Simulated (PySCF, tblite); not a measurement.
# C6H3FS2: vibronic structure

Wanted: vibronic structure for C6H3FS2 (`Fc1cc2sccc2s1`).

Programs: tblite 0.8.0 and PySCF 2.14.0, with routines of our own; each step states its level. All values are computed. Atoms count from 0.

### 1 The starting structure

12 atoms, charge 0, multiplicity 1; geometry from: force field or distance geometry start.

### 2 Relaxing the molecule with GFN2-xTB

What the job is given:

```
{"job": {"kind": "relax", "xc": "GFN2-xTB", "basis": "xTB"}, "charge": 0, "multiplicity": 1}
F      3.550200     0.349500     0.378900
C      2.198000     0.266000     0.287400
C      1.594600    -0.444700    -0.698900
C      0.167600    -0.361500    -0.553300
S     -1.207300    -1.002900    -1.406200
C     -2.271300    -0.257500    -0.293600
C     -1.626100     0.447400     0.701800
C     -0.203500     0.375300     0.550000
S      1.172300     1.000200     1.416500
H      2.101300    -0.969900    -1.485100
H     -3.336500    -0.376700    -0.424800
H     -2.138100     0.973900     1.501400
```

Command:

```sh
$ OMP_NUM_THREADS=1 python excited_run.py task.json out
```

This one command runs all jobs of the session in turn.

Output:

```text
step      E/eV     max force
  0    -695.84404    1.829
  1    -695.92734    0.507
  2    -695.94080    0.276
  3    -695.94685    0.204
  4    -695.95100    0.192
  5    -695.95311    0.149
  6    -695.95483    0.107
  7    -695.95565    0.076
  8    -695.95609    0.071
  9    -695.95639    0.056
 10    -695.95663    0.057
 11    -695.95678    0.031
 12    -695.95685    0.019
 13    -695.95688    0.015
 14    -695.95691    0.014
 15    -695.95692    0.008
```

The steps of the relaxation:

| step | energy from step 0 (eV) | largest force (eV/Å) |
| --- | --- | --- |
| 0 | 0.0000 | 1.8294 |
| 1 | -0.0833 | 0.5075 |
| 2 | -0.0968 | 0.2762 |
| 3 | -0.1028 | 0.2042 |
| 4 | -0.1070 | 0.1923 |
| 5 | -0.1091 | 0.1486 |
| 6 | -0.1108 | 0.1074 |
| 7 | -0.1116 | 0.0765 |
| 8 | -0.1121 | 0.0710 |
| 9 | -0.1124 | 0.0562 |
| 10 | -0.1126 | 0.0567 |
| 11 | -0.1127 | 0.0307 |
| 12 | -0.1128 | 0.0192 |
| 13 | -0.1128 | 0.0151 |
| 14 | -0.1129 | 0.0136 |
| 15 | -0.1129 | 0.0075 |

Close pairs (by a distance rule), those that changed most:

```csv
bond,before (Å),after (Å),change (Å)
C1–S8,1.693,1.743,+0.050
F0–C1,1.358,1.332,-0.026
C2–C3,1.437,1.412,-0.025
C5–C6,1.380,1.357,-0.023
C6–C7,1.432,1.410,-0.022
S4–C5,1.710,1.731,+0.021
C3–S4,1.740,1.725,-0.016
C6–H11,1.086,1.074,-0.012
```

The end geometry stands in the next job.

### 3 Vibrational analysis with GFN2-xTB

What the job is given:

```
{"job": {"kind": "ir", "xc": "GFN2-xTB", "basis": "xTB"}, "charge": 0, "multiplicity": 1}
F      3.516415     0.377213     0.417331
C      2.200079     0.240289     0.265503
C      1.580745    -0.453621    -0.720476
C      0.181116    -0.373034    -0.552424
S     -1.181150    -0.995715    -1.407241
C     -2.254563    -0.245606    -0.275008
C     -1.619542     0.445152     0.705476
C     -0.220172     0.373424     0.547517
S      1.138728     1.005932     1.416279
H      2.087135    -0.981336    -1.505588
H     -3.310005    -0.368479    -0.412913
H     -2.117587     0.975095     1.495517
```

Output:

```text
mode    cm-1     km/mol
  1     135.0      0.39
  2     197.4      0.70
  3     261.0      0.72
  4     307.6      2.95
  5     390.5      5.61
  6     425.3      2.68
  7     436.6      8.30
  8     460.2      0.20
  9     479.6      0.14
 10     581.9      0.34
 11     597.5      5.07
 12     703.1     19.73
 13     741.7     15.89
 14     775.2      9.79
 15     793.3     18.01
 16     822.9      5.70
 17     830.1      3.19
 18     909.6     31.55
 19    1066.9     18.53
 20    1100.0      6.80
 21    1151.1    144.16
 22    1160.2     27.43
 23    1340.4      6.38
 24    1362.8     12.63
 25    1442.6      3.59
 26    1495.1     40.64
 27    1559.1    157.92
 28    3146.5      3.35
 29    3160.1      0.54
 30    3170.2      2.04
```

Which atoms move in the most intense modes:

| cm⁻¹ | km/mol | atoms |
| --- | --- | --- |
| 703 | 19.7 | S8 32 %, C1 25 %, C2 21 %, F0 11 % |
| 793 | 18.0 | H9 79 %, C2 19 % |
| 910 | 31.6 | C3 30 %, C7 23 % |
| 1067 | 18.5 | H11 32 %, H10 32 %, H9 18 % |
| 1151 | 144.2 | C1 48 %, H9 19 %, F0 10 % |
| 1160 | 27.4 | H11 33 %, H10 23 %, C7 14 %, C5 11 % |
| 1495 | 40.6 | C6 44 %, C5 38 % |
| 1559 | 157.9 | C1 55 %, C2 36 % |

### 4 Vibronic structure: TDDFT PBE0/cc-pVDZ

The job, as its differences from that of step 3:

```diff
@@ -1,2 +1,2 @@
-{"job": {"kind": "ir", "xc": "GFN2-xTB", "basis": "xTB"}, "charge": 0, "multiplicity": 1}
+{"job": {"kind": "vib", "xc": "PBE0", "basis": "cc-pVDZ", "tda": false}, "charge": 0, "multiplicity": 1}
 F      3.516415     0.377213     0.417331
```

With the program's defaults for keys left out, this is: TDDFT PBE0/cc-pVDZ vertical-gradient vibronic structure (displaced harmonic oscillators, Condon), gas phase.

Output:

```text
final grid: 56432 points
cycle   1  E = -1125.9725625784  dE =  2.057e+00  |g| = 5.189e-01  |ddm| = 7.285e+00
cycle   2  E = -1125.8983701350  dE =  7.419e-02  |g| = 7.794e-01  |ddm| = 1.910e+00
cycle   3  E = -1126.0266819497  dE = -1.283e-01  |g| = 1.080e-01  |ddm| = 1.204e+00
cycle   4  E = -1126.0294811518  dE = -2.799e-03  |g| = 4.853e-02  |ddm| = 2.401e-01
cycle   5  E = -1126.0300340814  dE = -5.529e-04  |g| = 1.120e-02  |ddm| = 8.539e-02
cycle   6  E = -1126.0300590471  dE = -2.497e-05  |g| = 4.712e-03  |ddm| = 2.459e-02
cycle   7  E = -1126.0300650386  dE = -5.991e-06  |g| = 1.258e-03  |ddm| = 9.070e-03
cycle   8  E = -1126.0300654491  dE = -4.105e-07  |g| = 3.118e-04  |ddm| = 2.360e-03
cycle   9  E = -1126.0300654725  dE = -2.341e-08  |g| = 1.204e-04  |ddm| = 6.814e-04
cycle  10  E = -1126.0300654760  dE = -3.581e-09  |g| = 4.332e-05  |ddm| = 2.476e-04
cycle  11  E = -1126.0300654765  dE = -4.184e-10  |g| = 1.614e-05  |ddm| = 8.054e-05
converged SCF energy = -1126.0300654765

Singlet excitations (eV, f): 4.960 (0.2386)  5.310 (0.0000)  5.335 (0.0864)  5.722 (0.0001)  5.794 (0.0000)  6.065 (0.0003)

State S1  4.9601 eV  f = 0.23860  H->L 0.96
  relaxed dipole 0.671 D, largest gradient of the excitation energy 0.0496 Eh/bohr
  mode    cm-1        S   lambda/meV  Raman
   25   1442.6    0.9761     174.6   1.000
    8    460.2    1.5140      86.4   0.158
   27   1559.1    0.2249      43.5   0.269
    5    390.5    0.2679      13.0   0.020
   26   1495.1    0.0616      11.4   0.068
   21   1151.1    0.0710      10.1   0.046
   11    597.5    0.1120       8.3   0.020
   23   1340.4    0.0434       7.2   0.038
    7    436.6    0.1021       5.5   0.010
   12    703.1    0.0634       5.5   0.015
   22   1160.2    0.0220       3.2   0.015
   14    775.2    0.0290       2.8   0.009
  reorganisation energy 0.3765 eV, total S 3.581, 0-0 4.5836 eV
  absorption maximum 4.820 eV, width 0.552 eV

State S3  5.3350 eV  f = 0.08643  H-1->L 0.92
  relaxed dipole 1.184 D, largest gradient of the excitation energy 0.0386 Eh/bohr
  mode    cm-1        S   lambda/meV  Raman
   25   1442.6    0.2523      45.1   1.000
   14    775.2    0.4085      39.3   0.468
   12    703.1    0.3513      30.6   0.331
   23   1340.4    0.1096      18.2   0.375
   17    830.1    0.1524      15.7   0.200
    8    460.2    0.2603      14.8   0.105
   22   1160.2    0.0808      11.6   0.207
    7    436.6    0.1646       8.9   0.060
   20   1100.0    0.0258       3.5   0.059
   18    909.6    0.0132       1.5   0.021
   24   1362.8    0.0067       1.1   0.024
    3    261.0    0.0320       1.0   0.004
  reorganisation energy 0.1938 eV, total S 1.874, 0-0 5.1412 eV
  absorption maximum 5.235 eV, width 0.310 eV

State T1  3.2445 eV  f = 0.00000  H->L 0.94
  relaxed dipole 1.081 D, largest gradient of the excitation energy 0.0618 Eh/bohr
  mode    cm-1        S   lambda/meV  Raman
   25   1442.6    1.5035     268.9   1.000
    8    460.2    1.0506      59.9   0.071
   27   1559.1    0.2973      57.5   0.231
   12    703.1    0.2158      18.8   0.034
   26   1495.1    0.0886      16.4   0.063
    5    390.5    0.2906      14.1   0.014
   11    597.5    0.1686      12.5   0.019
   21   1151.1    0.0768      11.0   0.033
   23   1340.4    0.0629      10.5   0.036
    7    436.6    0.1589       8.6   0.010
   14    775.2    0.0554       5.3   0.011
    3    261.0    0.1068       3.5   0.002
  reorganisation energy 0.4949 eV, total S 4.136, 0-0 2.7497 eV
  absorption maximum 3.168 eV, width 0.620 eV
```

It took 37 s on 1 thread of Arm Neoverse V1, shared host; peak memory 0.81 GiB.

### 5 Vibronic structure: TDDFT X3LYP/6-31G

What the job is given:

```
{"job": {"kind": "vib", "xc": "X3LYP", "basis": "6-31G", "tda": false, "temperature": 0, "nbright": 1, "scf": {"max_cycle": 85}, "maxiter": 30}, "charge": 0, "multiplicity": 1}
F      6.646024     0.712933     0.788756
C      4.158149     0.454146     0.501801
C      2.987608    -0.857344    -1.361700
C      0.342309    -0.705034    -1.044081
S     -2.232373    -1.881901    -2.659685
C     -4.261124    -0.464195    -0.519765
C     -3.060934     0.841337     1.333350
C     -0.416125     0.705771     1.034807
S      2.152196     1.901211     2.676767
H      3.944685    -1.854725    -2.845561
H     -6.255909    -0.696425    -0.780406
H     -4.002239     1.842930     2.826527
```

With the program's defaults for keys left out, this is: TDDFT X3LYP/6-31G vertical-gradient vibronic structure (displaced harmonic oscillators, Condon), gas phase.

Output:

```text
final grid: 56432 points
cycle   1  E = -1122.2680956513  dE =  8.696e-01  |g| = 1.740e+00  |ddm| = 2.718e+00
cycle   2  E = -1078.3257340749  dE =  4.394e+01  |g| = 6.854e+00  |ddm| = 7.633e+00
cycle   3  E = -1113.4819930451  dE = -3.516e+01  |g| = 3.906e+00  |ddm| = 5.732e+00
cycle   4  E = -1101.1798544642  dE =  1.230e+01  |g| = 5.466e+00  |ddm| = 5.319e+00
cycle   5  E = -1109.6962512050  dE = -8.516e+00  |g| = 3.963e+00  |ddm| = 5.605e+00
cycle   6  E = -1118.3645486182  dE = -8.668e+00  |g| = 3.077e+00  |ddm| = 3.804e+00
cycle   7  E = -1111.3650778269  dE =  6.999e+00  |g| = 4.843e+00  |ddm| = 4.170e+00
cycle   8  E = -1119.6049633719  dE = -8.240e+00  |g| = 2.826e+00  |ddm| = 3.554e+00
cycle   9  E = -1121.4262646982  dE = -1.821e+00  |g| = 2.001e+00  |ddm| = 3.043e+00
cycle  10  E = -1099.4945364924  dE =  2.193e+01  |g| = 4.255e+00  |ddm| = 5.459e+00
[... 65 cycles left out ...]
cycle  76  E = -1093.1092728765  dE =  1.080e+01  |g| = 5.084e+00  |ddm| = 3.461e+00
cycle  77  E = -1113.6913421980  dE = -2.058e+01  |g| = 3.654e+00  |ddm| = 3.619e+00
cycle  78  E = -1106.4086282799  dE =  7.283e+00  |g| = 4.142e+00  |ddm| = 4.512e+00
cycle  79  E = -1107.9101667150  dE = -1.502e+00  |g| = 3.914e+00  |ddm| = 6.362e+00
cycle  80  E = -1120.0607086019  dE = -1.215e+01  |g| = 2.406e+00  |ddm| = 4.776e+00
cycle  81  E = -1102.4452042240  dE =  1.762e+01  |g| = 6.329e+00  |ddm| = 5.840e+00
cycle  82  E = -1106.6809689748  dE = -4.236e+00  |g| = 4.232e+00  |ddm| = 4.385e+00
cycle  83  E = -1105.7038940921  dE =  9.771e-01  |g| = 5.716e+00  |ddm| = 3.940e+00
cycle  84  E = -1106.8010940794  dE = -1.097e+00  |g| = 5.744e+00  |ddm| = 4.544e-01
cycle  85  E = -1111.9764900479  dE = -5.175e+00  |g| = 3.745e+00  |ddm| = 2.469e+00
SCF not converged, last energy = -1111.9764900479
```

Wall time 15 s (1 thread of Arm Neoverse V1, shared host); peak memory 0.6 GiB.

Why it failed: All coordinates were scaled by 1.89, as when Å and bohr are mixed up; on that geometry the gradient is still 3.7e+00 after 85 cycles. The remedy is to restore the coordinates. Numbers printed on the way are no properties of the molecule.

### 6 Summary of results

```
                                                                                    quantity                               value
                                                   strongest single infrared mode (GFN2-xTB)               1559 cm⁻¹, 158 km/mol
                                                                zero-point energy (GFN2-xTB)                       44.3 kcal/mol
S1: vertical, reorganisation, 0-0, total S (step 4, TDDFT PBE0/cc-pVDZ, modes from GFN2-xTB)            4.96, 0.38, 4.58 eV; 3.6
S3: vertical, reorganisation, 0-0, total S (step 4, TDDFT PBE0/cc-pVDZ, modes from GFN2-xTB)            5.33, 0.19, 5.14 eV; 1.9
  T1: vertical, reorganisation, 0-0, total S (step 4, TDA PBE0/cc-pVDZ, modes from GFN2-xTB)            3.24, 0.49, 2.75 eV; 4.1
                                                                                        runs  1 failed, 0 ended on unsound input
```

What this shows: No mode is imaginary among the 30: a minimum at this level. The strongest single mode, at 1559 cm⁻¹, moves mainly C1 and C2. GFN2-xTB is a fitted tight-binding method: band positions and strengths are rough. Its intensities can rank the bands wrongly. Some states lie very close; unless symmetry makes them partners, their order is unsure. The vibronic model keeps the ground-state modes (from xTB) and shifts them along the gradient alone, so it can miss much of the relaxation that a full optimisation finds.
